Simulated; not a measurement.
# InP: the cost of one run

Method: DFT PBE+D3(BJ), scalar-relativistic, plane waves, PAW.

8 further runs of the same task are left out: 8 set aside as unsound or not needed.

**1. The system as given**

Symmetry: P1, No. 1, triclinic system. Conventional cell: a = 4.202 Å, b = 4.202 Å, c = 18.508 Å, α = 90.00°, β = 90.00°, γ = 120.00°. In (site symmetry 1) is surrounded by 3 P at 2.48 Å. P (site symmetry 1) is surrounded by 3 In at 2.48 Å.

Structure file:

```xyz
4
Lattice="4.2025 0.0000 0.0000 -2.1012 3.6395 0.0000 0.0000 0.0000 18.5081" Properties=species:S:1:pos:R:3 pbc="T T T"
In    0.0000    2.4263    5.0040
P     2.1012    1.2132    4.5000
In    1.6343    2.0219    9.3181
P    -0.4669    3.2351    8.8140
```

This is the geometry of the first run shown, built on a cell relaxed beforehand with the same method.

**2. What is varied**

Atoms count from 1 in the order of the input.

The upper layer of a bilayer is slid over the lower one; relaxed at each slide: nothing; the origin of the map has P4 above In1; the distance between the facing planes is held at 3.81 Å.

- slide of the upper layer along the first cell vector, from P4 above In1: 9 values from 0.000 to 0.889, periodic
- slide of the upper layer along the second cell vector, from P4 above In1: 9 values from 0.000 to 0.889, periodic

Nothing else is relaxed. Points are written as (first, second).

The two vectors of the plane (Å): (4.202, 0.000, 0.000); (-2.101, 3.639, 0.000).

**3. Point (0/9, 2/9) of the map's two axes**

A dipole layer in the vacuum cancels the field that periodic copies would set up if the slab's two faces differ.

input.yaml reads:

```yaml
crystal:
  lattice:
    - [4.2024829792, 0.0, 0.0]
    - [-2.1012414896, 3.639457019, 0.0]
    - [0.0, 0.0, 18.508050874]
  atoms:
    - { symbol: In, position: [0.3333333333, 0.6666666667, 0.2703702011] }
    - { symbol: P, position: [0.6666666667, 0.3333333333, 0.2431374341] }
    - { symbol: In, position: [0.6666666667, 0.5555555556, 0.503459329] }
    - { symbol: P, position: [0.3333333333, 0.8888888889, 0.476226562] }
basis:
  ecutwfc: 420
kpoints:
  mp_grid: { grid: [9, 9, 1] }
hamiltonian:
  xc: pbe
  dispersion: d3bj
scf:
  occupations: { method: gaussian, width: 0.05 }
output:
  forces: true
  eigenvalues: true
efield:
  axis: 3
  dipole_correction: true
  ramp_width: 0.04
```

Command:

```
> dft run input.yaml --threads 1 --pin off --max-ram 3072MiB --backend cpu --events-out ev --progress --plain --runs-dir out
```

**Question.** How long does this run take on 1 thread of Intel Xeon Platinum 8259CL at 2.50GHz (Skylake/Cascade Lake), shared host, and how much memory does it need?

About 23 s, with a peak of 0.59 GiB.
